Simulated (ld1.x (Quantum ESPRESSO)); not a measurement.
# A PAW potential for Ge, from input to tests, part 2 of 2

Do these settings give a usable potential? It is generated, then checked for transferability, scattering, ghosts and hardness.

ld1.x (Quantum ESPRESSO) 7.5; PBE, scalar-relativistic. The steps go on from the part before.

### 3 Testing the new file in other configurations

The input, Ge.test.in:

```
 &input
   title='Ge', zed=32., rel=1, dft='PBE', iswitch=2,
   config='[Ar] 3d10 4s2 4p2'
 /
 &test
   file_pseudo='Ge.UPF', nconf=8,
   configts(1)='3s2 3p6 3d10 4s2 4p2',
   configts(2)='3s2 3p6 3d10 4s2 4p1',
   configts(3)='3s2 3p6 3d10 4s2 4p0',
   configts(4)='3s2 3p6 3d10 4s1 4p0',
   configts(5)='3s1 3p6 3d10 4s2 4p2',
   configts(6)='3s2 3p6 3d10 4s0 4p4',
   configts(7)='3s2 3p6 3d10 4s2 4p1.5',
   configts(8)='3s2 3p6 3d9 4s2 4p2'
 /
```

Launch:

```bash
$ ld1.x < Ge.test.in > Ge.test.out
```

Ge.test.out, the pseudopotential blocks:

```text
     ---------------------- Testing the pseudopotential ----------------------

     Ge
     scalar relativistic calculation

     atomic number is 32.00   valence charge is 22.00
     dft =SLA  PW   PBX  PBC   lsd =0 sic =0 latt =0  beta=0.20 tr2=1.0E-14
     mesh =1207 r(mesh) = 100.41023 xmin = -7.00 dx = 0.01250

     n l     nl             e AE (Ry)        e PS (Ry)    De AE-PS (Ry)
     1 0     3S   1( 2.00)      -12.38385      -12.38368       -0.00017
     2 1     3P   1( 6.00)       -8.49795       -8.49780       -0.00015
     3 2     3D   1(10.00)       -2.15431       -2.15421       -0.00010
     2 0     4S   1( 2.00)       -0.86222       -0.86219       -0.00003
     3 1     4P   1( 2.00)       -0.28630       -0.28628       -0.00002

     eps = 3.4E-15  iter =  9

     Etot =   -4197.669992 Ry,   -2098.834996 Ha,  -57112.209742 eV
     Etotps =  -691.861748 Ry,    -345.930874 Ha,   -9413.258621 eV

     Ekin =     647.276067 Ry,     323.638034 Ha,    8806.639534 eV
     Encl =   -1684.294082 Ry,    -842.147041 Ha,  -22915.988403 eV
     Ehrt =     504.154468 Ry,     252.077234 Ha,    6859.370977 eV
     Ecxc =    -158.998201 Ry,     -79.499100 Ha,   -2163.280729 eV
     (Ecc =     -19.864775 Ry,      -9.932388 Ha,    -270.274038 eV)

     ---------------------- End of pseudopotential test ----------------------

     ---------------------- Testing the pseudopotential ----------------------

     Ge
     scalar relativistic calculation

     atomic number is 32.00   valence charge is 22.00
     dft =SLA  PW   PBX  PBC   lsd =0 sic =0 latt =0  beta=0.20 tr2=1.0E-14
     mesh =1207 r(mesh) = 100.41023 xmin = -7.00 dx = 0.01250

     n l     nl             e AE (Ry)        e PS (Ry)    De AE-PS (Ry)
     1 0     3S   1( 2.00)      -13.04723      -13.04701       -0.00022
     2 1     3P   1( 6.00)       -9.16139       -9.16127       -0.00012
     3 2     3D   1(10.00)       -2.81637       -2.81629       -0.00008
     2 0     4S   1( 2.00)       -1.45956       -1.45951       -0.00005
     3 1     4P   1( 1.00)       -0.82628       -0.82624       -0.00004

     eps = 4.1E-15  iter =  6

     Etot =   -4197.122869 Ry,   -2098.561434 Ha,  -57104.765750 eV
     Etotps =  -691.314585 Ry,    -345.657293 Ha,   -9405.814101 eV
     dEtot_ae =       0.547123 Ry
     dEtot_ps =       0.547162 Ry,   Delta E=      -0.000039 Ry

     Ekin =     646.731304 Ry,     323.365652 Ha,    8799.227651 eV
     Encl =   -1669.583689 Ry,    -834.791845 Ha,  -22715.843320 eV
     Ehrt =     490.094668 Ry,     245.047334 Ha,    6668.077652 eV
     Ecxc =    -158.556868 Ry,     -79.278434 Ha,   -2157.276084 eV
     (Ecc =     -19.864775 Ry,      -9.932388 Ha,    -270.274038 eV)

     ---------------------- End of pseudopotential test ----------------------

     ---------------------- Testing the pseudopotential ----------------------

     Ge
     scalar relativistic calculation

     atomic number is 32.00   valence charge is 22.00
     dft =SLA  PW   PBX  PBC   lsd =0 sic =0 latt =0  beta=0.20 tr2=1.0E-14
     mesh =1207 r(mesh) = 100.41023 xmin = -7.00 dx = 0.01250

     n l     nl             e AE (Ry)        e PS (Ry)    De AE-PS (Ry)
     1 0     3S   1( 2.00)      -13.85029      -13.84992       -0.00037
     2 1     3P   1( 6.00)       -9.96437       -9.96436       -0.00001
     3 2     3D   1(10.00)       -3.61570       -3.61571        0.00001
     2 0     4S   1( 2.00)       -2.14976       -2.14968       -0.00009
     3 1     4P   1( 0.00)       -1.45571       -1.45564       -0.00007

     eps = 6.4E-15  iter = 12

     Etot =   -4195.988126 Ry,   -2097.994063 Ha,  -57089.326796 eV
     Etotps =  -690.179753 Ry,    -345.089877 Ha,   -9390.373924 eV
     dEtot_ae =       1.681865 Ry
     dEtot_ps =       1.681994 Ry,   Delta E=      -0.000129 Ry

     Ekin =     645.545095 Ry,     322.772547 Ha,    8783.088455 eV
     Encl =   -1651.517170 Ry,    -825.758585 Ha,  -22470.035799 eV
     Ehrt =     473.827797 Ry,     236.913898 Ha,    6446.755593 eV
     Ecxc =    -158.035475 Ry,     -79.017737 Ha,   -2150.182173 eV
     (Ecc =     -19.864775 Ry,      -9.932388 Ha,    -270.274038 eV)

     ---------------------- End of pseudopotential test ----------------------

     ---------------------- Testing the pseudopotential ----------------------

     Ge
     scalar relativistic calculation

     atomic number is 32.00   valence charge is 22.00
     dft =SLA  PW   PBX  PBC   lsd =0 sic =0 latt =0  beta=0.20 tr2=1.0E-14
     mesh =1207 r(mesh) = 100.41023 xmin = -7.00 dx = 0.01250

     n l     nl             e AE (Ry)        e PS (Ry)    De AE-PS (Ry)
     1 0     3S   1( 2.00)      -14.88343      -14.88267       -0.00076
     2 1     3P   1( 6.00)      -10.99652      -10.99680        0.00028
     3 2     3D   1(10.00)       -4.63739       -4.63773        0.00034
     2 0     4S   1( 1.00)       -2.97339       -2.97319       -0.00021
     3 1     4P   1( 0.00)       -2.20993       -2.20976       -0.00017

     eps = 1.1E-15  iter = 11

     Etot =   -4193.431031 Ry,   -2096.715516 Ha,  -57054.535744 eV
     Etotps =  -687.622533 Ry,    -343.811267 Ha,   -9355.581174 eV
     dEtot_ae =       4.238961 Ry
     dEtot_ps =       4.239214 Ry,   Delta E=      -0.000253 Ry

     Ekin =     642.778014 Ry,     321.389007 Ha,    8745.440410 eV
     Encl =   -1626.965890 Ry,    -813.482945 Ha,  -22135.998623 eV
     Ehrt =     453.910485 Ry,     226.955243 Ha,    6175.766767 eV
     Ecxc =    -157.345143 Ry,     -78.672571 Ha,   -2140.789728 eV
     (Ecc =     -19.864775 Ry,      -9.932388 Ha,    -270.274038 eV)

     ---------------------- End of pseudopotential test ----------------------

     ---------------------- Testing the pseudopotential ----------------------

     Ge
     scalar relativistic calculation

     atomic number is 32.00   valence charge is 22.00
     dft =SLA  PW   PBX  PBC   lsd =0 sic =0 latt =0  beta=0.20 tr2=1.0E-14
     mesh =1207 r(mesh) = 100.41023 xmin = -7.00 dx = 0.01250

     n l     nl             e AE (Ry)        e PS (Ry)    De AE-PS (Ry)
     1 0     3S   1( 1.00)      -13.94586      -13.94484       -0.00102
     2 1     3P   1( 6.00)      -10.04266      -10.04373        0.00107
     3 2     3D   1(10.00)       -3.63876       -3.63966        0.00089
     2 0     4S   1( 2.00)       -1.67698       -1.67687       -0.00011
     3 1     4P   1( 2.00)       -0.97103       -0.97092       -0.00011

     eps = 5.1E-15  iter = 13

     Etot =   -4184.529428 Ry,   -2092.264714 Ha,  -56933.423262 eV
     Etotps =  -678.718643 Ry,    -339.359322 Ha,   -9234.437575 eV
     dEtot_ae =      13.140564 Ry
     dEtot_ps =      13.143104 Ry,   Delta E=      -0.002541 Ry

     Ekin =     632.347374 Ry,     316.173687 Ha,    8603.524322 eV
     Encl =   -1628.251873 Ry,    -814.125936 Ha,  -22153.495307 eV
     Ehrt =     474.141273 Ry,     237.070637 Ha,    6451.020662 eV
     Ecxc =    -156.955418 Ry,     -78.477709 Ha,   -2135.487251 eV
     (Ecc =     -19.864775 Ry,      -9.932388 Ha,    -270.274038 eV)

     ---------------------- End of pseudopotential test ----------------------

     ---------------------- Testing the pseudopotential ----------------------

     Ge
     scalar relativistic calculation

     atomic number is 32.00   valence charge is 22.00
     dft =SLA  PW   PBX  PBC   lsd =0 sic =0 latt =0  beta=0.20 tr2=1.0E-14
     mesh =1207 r(mesh) = 100.41023 xmin = -7.00 dx = 0.01250

     n l     nl             e AE (Ry)        e PS (Ry)    De AE-PS (Ry)
     1 0     3S   1( 2.00)      -12.63875      -12.63837       -0.00037
     2 1     3P   1( 6.00)       -8.75205       -8.75218        0.00013
     3 2     3D   1(10.00)       -2.40106       -2.40128        0.00022
     2 0     4S   1( 0.00)       -0.99555       -0.99549       -0.00005
     3 1     4P   1( 4.00)       -0.38263       -0.38261       -0.00002

     eps = 3.3E-15  iter = 12

     Etot =   -4196.479660 Ry,   -2098.239830 Ha,  -57096.014458 eV
     Etotps =  -690.671373 Ry,    -345.335687 Ha,   -9397.062756 eV
     dEtot_ae =       1.190331 Ry
     dEtot_ps =       1.190374 Ry,   Delta E=      -0.000043 Ry

     Ekin =     645.916562 Ry,     322.958281 Ha,    8788.142532 eV
     Encl =   -1676.967496 Ry,    -838.483748 Ha,  -22816.305129 eV
     Ehrt =     499.157332 Ry,     249.578666 Ha,    6791.381481 eV
     Ecxc =    -158.777772 Ry,     -79.388886 Ha,   -2160.281640 eV
     (Ecc =     -19.864775 Ry,      -9.932388 Ha,    -270.274038 eV)

     ---------------------- End of pseudopotential test ----------------------

     ---------------------- Testing the pseudopotential ----------------------

     Ge
     scalar relativistic calculation

     atomic number is 32.00   valence charge is 22.00
     dft =SLA  PW   PBX  PBC   lsd =0 sic =0 latt =0  beta=0.20 tr2=1.0E-14
     mesh =1207 r(mesh) = 100.41023 xmin = -7.00 dx = 0.01250

     n l     nl             e AE (Ry)        e PS (Ry)    De AE-PS (Ry)
     1 0     3S   1( 2.00)      -12.69522      -12.69504       -0.00018
     2 1     3P   1( 6.00)       -8.80936       -8.80922       -0.00014
     3 2     3D   1(10.00)       -2.46527       -2.46517       -0.00010
     2 0     4S   1( 2.00)       -1.14653       -1.14649       -0.00004
     3 1     4P   1( 1.50)       -0.54268       -0.54265       -0.00003

     eps = 9.8E-15  iter =  8

     Etot =   -4197.464058 Ry,   -2098.732029 Ha,  -57109.407861 eV
     Etotps =  -691.655795 Ry,    -345.827898 Ha,   -9410.456495 eV
     dEtot_ae =       0.205934 Ry
     dEtot_ps =       0.205952 Ry,   Delta E=      -0.000018 Ry

     Ekin =     647.076642 Ry,     323.538321 Ha,    8803.926211 eV
     Encl =   -1677.415119 Ry,    -838.707559 Ha,  -22822.395343 eV
     Ehrt =     497.473912 Ry,     248.736956 Ha,    6768.477381 eV
     Ecxc =    -158.791230 Ry,     -79.395615 Ha,   -2160.464744 eV
     (Ecc =     -19.864775 Ry,      -9.932388 Ha,    -270.274038 eV)

     ---------------------- End of pseudopotential test ----------------------

     ---------------------- Testing the pseudopotential ----------------------

     Ge
     scalar relativistic calculation

     atomic number is 32.00   valence charge is 22.00
     dft =SLA  PW   PBX  PBC   lsd =0 sic =0 latt =0  beta=0.20 tr2=1.0E-14
     mesh =1207 r(mesh) = 100.41023 xmin = -7.00 dx = 0.01250

     n l     nl             e AE (Ry)        e PS (Ry)    De AE-PS (Ry)
     1 0     3S   1( 2.00)      -13.87318      -13.87417        0.00099
     2 1     3P   1( 6.00)       -9.96991       -9.96741       -0.00250
     3 2     3D   1( 9.00)       -3.58009       -3.57722       -0.00287
     2 0     4S   1( 2.00)       -1.67091       -1.67131        0.00040
     3 1     4P   1( 2.00)       -0.96867       -0.96867       -0.00000

     eps = 8.4E-15  iter = 18

     Etot =   -4194.826643 Ry,   -2097.413321 Ha,  -57073.524006 eV
     Etotps =  -689.019107 Ry,    -344.509553 Ha,   -9374.582522 eV
     dEtot_ae =       2.843349 Ry
     dEtot_ps =       2.842641 Ry,   Delta E=       0.000708 Ry

     Ekin =     645.328144 Ry,     322.664072 Ha,    8780.136694 eV
     Encl =   -1652.249178 Ry,    -826.124589 Ha,  -22479.995274 eV
     Ehrt =     475.382248 Ry,     237.691124 Ha,    6467.904977 eV
     Ecxc =    -157.480321 Ry,     -78.740160 Ha,   -2142.628918 eV
     (Ecc =     -19.864775 Ry,      -9.932388 Ha,    -270.274038 eV)

     ---------------------- End of pseudopotential test ----------------------
```

Excitation and ionisation energies from 3s2 3p6 3d10 4s2 4p2, with the error of the potential.

| valence configuration | charge | ΔE all-electron (eV) | error AE − PS (meV) |
| --- | --- | --- | --- |
| 3s2 3p6 3d10 4s2 4p1 | +1 | 7.444 | -0.5 |
| 3s2 3p6 3d10 4s2 4p0 | +2 | 22.883 | -1.8 |
| 3s2 3p6 3d10 4s1 4p0 | +3 | 57.674 | -3.4 |
| 3s1 3p6 3d10 4s2 4p2 | +1 | 178.786 | -35 |
| 3s2 3p6 3d10 4s0 4p4 | 0 | 16.195 | -0.6 |
| 3s2 3p6 3d10 4s2 4p1.5 | +0.5 | 2.802 | -0.2 |
| 3s2 3p6 3d9 4s2 4p2 | +1 | 38.686 | +9.6 |

### 4 Does it scatter like the atom?

Taken from the files of the generation run. The phase is arctan(r·u′/u) with u = r·R, unwrapped, with energies in Ry. A pole is an energy at which the radial function vanishes at the test radius. The pseudo phase is shifted by a multiple of π to meet the all-electron one at the reference energy. Levels narrower than the energy grid can be missing from the poles. The last column is the largest difference on the grid between −1 and +1 Ry.

| channel | radius (bohr) | reference (Ry) | poles AE | poles PS | window around the reference with phases within 0.05 rad (Ry) | largest difference near zero (rad) |
| --- | --- | --- | --- | --- | --- | --- |
| s | 1.05 | -0.86 | -10.36 | -10.35 | the whole range | 0.000 |
| p | 1.05 | -0.29 | -6.16 | -6.16 | the whole range | 0.000 |
| d | 1.05 | -2.15 | 0.44 | 0.44 | the whole range | 0.000 |

Phases (rad) along the scan:

```tsv
E (Ry)	d AE	d PS	s AE	s PS
-14.00	1.301	1.301	0.153	0.152
-13.04	1.288	1.288	-0.893	-0.894
-12.08	1.274	1.274	-1.329	-1.329
-11.12	1.257	1.257	-1.498	-1.498
-10.16	1.236	1.236	-1.585	-1.585
-9.20	1.211	1.211	-1.641	-1.641
-8.24	1.177	1.177	-1.681	-1.681
-7.28	1.131	1.131	-1.713	-1.713
-6.32	1.062	1.062	-1.740	-1.740
-5.36	0.949	0.949	-1.765	-1.765
-4.40	0.727	0.726	-1.789	-1.789
-3.44	0.194	0.193	-1.814	-1.814
-2.48	-0.712	-0.712	-1.839	-1.839
-1.52	-1.230	-1.230	-1.866	-1.866
-0.56	-1.450	-1.450	-1.896	-1.896
0.40	-1.567	-1.567	-1.931	-1.931
1.36	-1.642	-1.643	-1.971	-1.971
2.32	-1.699	-1.699	-2.020	-2.020
3.28	-1.746	-1.747	-2.080	-2.080
4.24	-1.790	-1.790	-2.157	-2.158
```

### 5 Cutoff and ghost test in a Bessel basis

A separate test, outside the generator: the pseudo-atom's Hamiltonian at the reference potential is diagonalised in spherical Bessel functions j_l(qr) that vanish at 20 bohr, with q² up to the cutoff.

All-electron valence levels (Ry): 3s -12.3839, 4s -0.8622, 3p -8.4979, 4p -0.2863, 3d -2.1543. The lowest levels of each channel (Ry) by cutoff; the last column sums, over occupied levels, occupation times the distance from the level at 400 Ry. A positive value at high cutoff is not a bound level.

```tsv
cutoff (Ry)	s #1	s #2	p #1	p #2	d #1	f #1	Σ f·Δε (mRy)
8	-8.8128	-0.4478	-2.4364	-0.0391	0.0520	0.1080	66896.8
25	-11.9844	-0.7630	-7.0642	-0.1778	0.0484	0.1080	31842.9
50	-12.3732	-0.8423	-8.3541	-0.2441	-0.0993	0.1080	21558.2
100	-12.3833	-0.8618	-8.4965	-0.2803	-1.6511	0.1080	5054.0
180	-12.3838	-0.8622	-8.4978	-0.2862	-2.1496	0.1080	47.4
300	-12.3839	-0.8623	-8.4979	-0.2863	-2.1539	0.1080	3.4
400	-12.3839	-0.8623	-8.4980	-0.2863	-2.1542	0.1080	0.0
```

The sum stays within 10 mRy from 300 Ry and within 1 mRy only somewhere over 300 Ry. The sum leaves out empty levels, which can need more. Ghost test: no level below the all-electron spectrum of its channel (s, p, d, f tested).

### 6 What came out

This closing draws on all 2 parts.

| quantity | value |
| --- | --- |
| cutoffs for 10 and 1 mRy, occupied levels | 300 Ry and over 300 Ry |
| bound ghosts | none found |
| largest test error (AE − PS) | -35 meV, for 3s1 3p6 3d10 4s2 4p2 |
| largest phase difference near zero energy, channels read | 0.000 rad |
| lowest eigenvalue of the overlap (Bessel basis) | 0.002 (p) |

The overlap operator is nearly singular (0.002). The worst unpolarised test, 3s1 3p6 3d10 4s2 4p2, is off by 35 meV on 178.8 eV; by total energies transferability rates as fair. That test lies far up in energy; among those under 40 eV, nearer to bonding, the largest error is 9.6 meV. The potential is very hard: the looser tolerance needs 300 Ry. The tighter tolerance needs over 300 Ry, and converged work needs a cutoff nearer that. The slowest occupied level is 3d: taken alone it needs 300 Ry to come within 1 mRy, against 140 Ry for 4p. No bound ghost shows below the valence levels. Near zero energy the phases of the channels with partial waves agree within 0.001 rad. All of this concerns the isolated atom, not yet a solid.

Cost: the run behind this took 1.7 s on one thread of Arm Neoverse V2. The machine was shared with other jobs, which can slow a run.
